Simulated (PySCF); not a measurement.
# ethyldimethoxyborane (C4H11BO2): runs on many settings, part 2 of 3

PySCF 2.14.0. Atoms count from 0. The steps go on from the part before.

## 5. J couplings: PBE0/6-31++G**

Job settings and geometry (Å):

```
{"job": {"kind": "j", "xc": "PBE0", "basis": "6-31++G**", "scf": {"damp": 0.2, "guess": "sap"}}, "charge": 0, "multiplicity": 1}
C     -0.540501     2.376890    -0.086302
C      0.518528     1.276331    -0.117221
B     -0.071212    -0.201158    -0.316706
O      0.709309    -1.322855    -0.364907
C      2.107813    -1.298771    -0.254121
O     -1.404858    -0.342768    -0.453235
C     -2.035942    -1.590894    -0.632730
H     -0.081179     3.354782     0.046955
H     -1.237065     2.204419     0.729098
H     -1.106139     2.380082    -1.013561
H      1.230071     1.492532    -0.919589
H      1.095687     1.314749     0.811284
H      2.556936    -0.695506    -1.048374
H      2.460390    -2.327703    -0.341169
H      2.418998    -0.890529     0.711729
H     -2.891969    -1.439858    -1.292845
H     -1.351620    -2.320279    -1.068038
H     -2.386004    -1.963148     0.333315
```

Level: PBE0/6-31++G** indirect spin-spin coupling, non-relativistic, gas phase.

Output:

```text
damping 0.20 in the first 6 cycles
final grid: 137552 points
cycle   1  E = -323.2700375244  dE =  8.342e+00  |g| = 4.790e+00  |ddm| = 2.027e+02
cycle   2  E = -310.1923335664  dE =  1.308e+01  |g| = 8.304e+00  |ddm| = 2.020e+02
cycle   3  E = -246.8181548254  dE =  6.337e+01  |g| = 1.075e+01  |ddm| = 3.526e+02
cycle   4  E = -241.8319437577  dE =  4.986e+00  |g| = 1.295e+01  |ddm| = 3.459e+02
cycle   5  E = -220.0497498386  dE =  2.178e+01  |g| = 1.318e+01  |ddm| = 5.728e+01
cycle   6  E = -137.1743616783  dE =  8.288e+01  |g| = 1.686e+01  |ddm| = 7.912e+01
cycle   7  E = -91.1790848636  dE =  4.600e+01  |g| = 1.719e+01  |ddm| = 6.879e+01
cycle   8  E = -191.3525897763  dE = -1.002e+02  |g| = 1.745e+01  |ddm| = 1.101e+02
cycle   9  E = -291.9383405397  dE = -1.006e+02  |g| = 8.283e+00  |ddm| = 5.647e+02
cycle  10  E = -244.8094246684  dE =  4.713e+01  |g| = 1.419e+01  |ddm| = 5.748e+02
cycle  11  E = -285.5367791275  dE = -4.073e+01  |g| = 9.901e+00  |ddm| = 1.561e+02
cycle  12  E = -323.0255840921  dE = -3.749e+01  |g| = 5.106e+00  |ddm| = 4.856e+01
cycle  13  E = -333.5158450173  dE = -1.049e+01  |g| = 1.464e+00  |ddm| = 1.037e+01
cycle  14  E = -333.7317785295  dE = -2.159e-01  |g| = 1.253e+00  |ddm| = 3.126e+00
cycle  15  E = -334.0409182769  dE = -3.091e-01  |g| = 2.765e-01  |ddm| = 1.187e+00
cycle  16  E = -334.0580812277  dE = -1.716e-02  |g| = 1.064e-01  |ddm| = 5.992e-01
cycle  17  E = -334.0603589622  dE = -2.278e-03  |g| = 2.695e-02  |ddm| = 1.734e-01
cycle  18  E = -334.0605229471  dE = -1.640e-04  |g| = 6.409e-03  |ddm| = 5.940e-02
cycle  19  E = -334.0605314169  dE = -8.470e-06  |g| = 1.844e-03  |ddm| = 8.106e-03
cycle  20  E = -334.0605321327  dE = -7.158e-07  |g| = 3.406e-04  |ddm| = 3.148e-03
cycle  21  E = -334.0605321646  dE = -3.183e-08  |g| = 7.716e-05  |ddm| = 1.337e-03
cycle  22  E = -334.0605321660  dE = -1.406e-09  |g| = 2.567e-05  |ddm| = 1.886e-04
cycle  23  E = -334.0605321661  dE = -1.393e-10  |g| = 1.060e-05  |ddm| = 4.490e-05
converged SCF energy = -334.0605321661

Indirect spin-spin couplings (Hz)
  i      j    bonds     total        FC       PSO       DSO        SD
  0 C    1 C    1     46.764    46.501     0.084     0.179         -
  0 C    2 B    2     -1.643    -1.611    -0.064     0.058    -0.026
  0 C    3 O    3     -0.258    -0.275    -0.012     0.030         -
  0 C    4 C    4      0.541     0.560     0.027    -0.046         -
  0 C    5 O    3     -1.556    -1.565     0.036    -0.027         -
  0 C    7 H    1    139.125   137.427     1.078     0.620         -
  0 C    8 H    1    140.789   139.172     0.951     0.667         -
  0 C    9 H    1    140.936   139.322     0.946     0.667         -
  0 C   10 H    2     -4.569    -4.631     0.227    -0.165         -
  0 C   11 H    2     -4.535    -4.596     0.226    -0.165         -
  1 C    2 B    1     94.394    94.823    -1.116     0.359     0.329
  1 C    3 O    2     -0.611    -1.029     0.425    -0.006         -
  1 C    4 C    3      1.632     1.606    -0.001     0.026         -
  1 C    5 O    2    -10.552   -10.773     0.239    -0.018         -
  1 C    6 C    3      2.017     2.058     0.035    -0.075         -
  1 C    7 H    2     -3.993    -4.013     0.220    -0.200         -
  1 C    8 H    2     -3.812    -3.910     0.242    -0.144         -
  1 C    9 H    2     -3.808    -3.907     0.243    -0.144         -
  1 C   10 H    1    135.033   132.865     1.284     0.884         -
  1 C   11 H    1    135.115   132.949     1.283     0.883         -
  1 C   13 H    4     -0.280    -0.196     0.224    -0.308         -
  1 C   15 H    4     -0.484    -0.405     0.183    -0.262         -
  1 C   16 H    4     -0.317    -0.228     0.147    -0.236         -
  1 C   17 H    4     -0.602    -0.529     0.160    -0.233         -
  2 B    3 O    1    -22.260   -26.116     4.133    -0.198    -0.080
  2 B    4 C    2      1.217     1.375    -0.102    -0.057     0.001
  2 B    5 O    1    -21.671   -25.416     4.106    -0.196    -0.165
  2 B    6 C    2     -1.856    -1.699    -0.074    -0.075    -0.008
  2 B    7 H    3      8.391     8.472     0.270    -0.363     0.012
  2 B    8 H    3      1.423     1.439    -0.186     0.184    -0.014
  2 B    9 H    3      1.463     1.481    -0.189     0.184    -0.014
  2 B   10 H    2     -4.553    -4.722    -0.173     0.213     0.128
  2 B   11 H    2     -4.638    -4.800    -0.175     0.211     0.126
  2 B   12 H    3      0.937     1.092    -0.160     0.009    -0.004
  2 B   13 H    3      6.024     6.229     0.449    -0.682     0.028
  2 B   14 H    3      0.850     1.009    -0.152    -0.003    -0.003
  2 B   15 H    3      3.953     4.160     0.431    -0.648     0.010
  2 B   16 H    3      2.744     2.950    -0.254     0.078    -0.029
  2 B   17 H    3      1.332     1.520     0.160    -0.342    -0.006
  3 O    4 C    1      4.874     6.239    -1.243    -0.122         -
  3 O    6 C    3     -3.329    -3.411     0.102    -0.020         -
  3 O    7 H    4     -0.161    -0.192    -0.119     0.150         -
  3 O   10 H    3     -0.185    -0.270     0.074     0.011         -
  3 O   11 H    3     -0.176    -0.260     0.075     0.009         -
  3 O   12 H    2     -1.398    -0.803    -0.711     0.116         -
  3 O   13 H    2     -7.428    -6.862    -0.644     0.079         -
  3 O   14 H    2     -1.438    -0.843    -0.710     0.115         -
  3 O   15 H    4      0.207     0.104    -0.054     0.157         -
  3 O   16 H    4      0.285     0.351     0.212    -0.278         -
  3 O   17 H    4      0.222     0.177     0.028     0.016         -
  4 C    5 O    3     -0.366    -0.466     0.049     0.051         -
  4 C   10 H    4      0.184     0.137    -0.108     0.155         -
  4 C   11 H    4      0.183     0.135    -0.109     0.156         -
  4 C   12 H    1    149.734   148.724     0.235     0.775         -
  4 C   13 H    1    160.360   159.416     0.216     0.727         -
  4 C   14 H    1    150.158   149.152     0.233     0.774         -
  4 C   15 H    5     -0.182    -0.071     0.210    -0.321         -
  4 C   16 H    5     -0.179    -0.115     0.083    -0.148         -
  5 O    6 C    1      6.657     8.035    -1.254    -0.124         -
  5 O   10 H    3     -1.313    -1.389    -0.047     0.123         -
  5 O   11 H    3     -1.412    -1.491    -0.048     0.127         -
  5 O   13 H    4      0.231     0.144    -0.095     0.182         -
  5 O   15 H    2     -6.697    -6.130    -0.644     0.077         -
  5 O   16 H    2     -1.132    -0.540    -0.702     0.110         -
  5 O   17 H    2     -2.807    -2.178    -0.722     0.094         -
  6 C    7 H    5     -0.189    -0.089     0.199    -0.299         -
  6 C   15 H    1    158.344   157.383     0.225     0.736         -
  6 C   16 H    1    149.803   148.814     0.180     0.810         -
  6 C   17 H    1    153.626   152.643     0.225     0.758         -
  7 H    8 H    2    -14.701   -14.105     2.085    -2.680         -
  7 H    9 H    2    -14.693   -14.097     2.084    -2.680         -
  7 H   10 H    3      3.701     3.820     0.265    -0.384         -
  7 H   11 H    3      3.620     3.742     0.271    -0.393         -
  7 H   13 H    6     -0.279     0.007     0.677    -0.963         -
  7 H   15 H    6     -0.269     0.001     0.628    -0.899         -
  7 H   16 H    6     -0.285     0.050     0.775    -1.111         -
  7 H   17 H    6     -0.311    -0.020     0.671    -0.962         -
  8 H    9 H    2    -16.406   -15.909     1.941    -2.437         -
  8 H   10 H    3     12.201    13.087     1.857    -2.743         -
  8 H   11 H    3      2.986     3.100     0.289    -0.403         -
  8 H   12 H    6     -0.238     0.002     0.581    -0.821         -
  8 H   13 H    6     -0.278     0.025     0.678    -0.981         -
  8 H   16 H    6     -0.274     0.017     0.686    -0.978         -
  9 H   10 H    3      2.928     3.044     0.296    -0.412         -
  9 H   11 H    3     12.209    13.094     1.857    -2.743         -
  9 H   13 H    6     -0.276     0.026     0.677    -0.980         -
  9 H   14 H    6     -0.239     0.003     0.583    -0.825         -
  9 H   16 H    6     -0.201     0.019     0.501    -0.721         -
  9 H   17 H    6     -0.238    -0.016     0.534    -0.756         -
 10 H   11 H    2    -19.115   -18.992     1.699    -1.822         -
 10 H   12 H    5      0.469    -0.142    -1.406     2.018         -
 10 H   13 H    5     -0.207     0.131     0.721    -1.060         -
 10 H   14 H    5      0.464     0.376    -0.173     0.260         -
 10 H   16 H    5     -0.188     0.078     0.526    -0.792         -
 11 H   12 H    5      0.472     0.373    -0.196     0.296         -
 11 H   13 H    5     -0.230     0.111     0.728    -1.069         -
 11 H   14 H    5      0.468    -0.135    -1.386     1.989         -
 11 H   15 H    5     -0.372     0.028     0.876    -1.276         -
 11 H   16 H    5     -0.297     0.053     0.734    -1.084         -
 11 H   17 H    5      0.413     0.652     0.468    -0.707         -
 12 H   13 H    2    -13.808   -13.138     1.900    -2.570         -
 12 H   14 H    2    -13.425   -12.861     1.808    -2.371         -
 12 H   15 H    6     -0.324    -0.015     0.649    -0.958         -
 12 H   17 H    6     -0.331     0.024     0.786    -1.140         -
 13 H   14 H    2    -13.825   -13.153     1.906    -2.578         -
 13 H   15 H    6     -0.256     0.041     0.656    -0.953         -
 13 H   17 H    6     -0.201    -0.012     0.403    -0.591         -
 14 H   15 H    6     -0.318     0.060     0.826    -1.204         -
 14 H   16 H    6     -0.314    -0.039     0.644    -0.919         -
 14 H   17 H    6     -0.181     0.025     0.408    -0.614         -
 15 H   16 H    2    -12.979   -12.310     1.872    -2.541         -
 15 H   17 H    2    -13.987   -13.339     1.965    -2.613         -
 16 H   17 H    2    -14.084   -13.506     1.793    -2.371         -
```

Wall time 52 s (1 thread of Intel Xeon Platinum 8375C at 2.90GHz, shared host); peak memory 0.93 GiB.

The basis is not made for couplings: without tight functions at the nuclei these values are rough.

A choice of the couplings up to four bonds, sorted by the number of bonds, with means over like pairs; isotopes 11B, 13C, 1H, 17O:

```csv
pair,bonds,J (Hz),Fermi contact (Hz)
C4–H12,1,153.7,152.7
C0–H7,1,140.3,138.6
C1–H10,1,135.1,132.9
C1–B2,1,94.4,94.8
C0–C1,1,46.8,46.5
B2–O3,1,-22.0,-25.8
O3–C4,1,5.8,7.1
H10–H11,2,-19.1,-19.0
H7–H8,2,-15.3,-14.7
H12–H13,2,-13.7,-13.1
C1–O3,2,-5.6,-5.9
B2–H10,2,-4.6,-4.8
C0–H10,2,-4.6,-4.6
C1–H7,2,-3.9,-3.9
O3–H12,2,-3.5,-2.9
C0–B2,2,-1.6,-1.6
H7–H10,3,6.3,6.6
B2–H7,3,3.8,3.8
B2–H12,3,2.6,2.8
O3–C6,3,-1.8,-1.9
C1–C4,3,1.8,1.8
```

Means hide unlike values in this fixed geometry: C1–O3 from -10.6 to -0.6 Hz; O3–H12 from -7.4 to -1.1 Hz; H7–H10 from 2.9 to 12.2 Hz. They hold only if the pairs exchange fast.

The spin-dipole term was solved for some atoms only; pairs without it lack that part.

The response was solved for the nuclei of B, C, H alone, so couplings that need other nuclei can be missing.

Quadrupole couplings from the field gradients of the same density:

```csv
atom,isotope,eQq/h (MHz),η
O3,17O,-8.922,0.09
O5,17O,-8.692,0.02
B2,11B,2.790,0.45
```

[end of part 2 of 3]
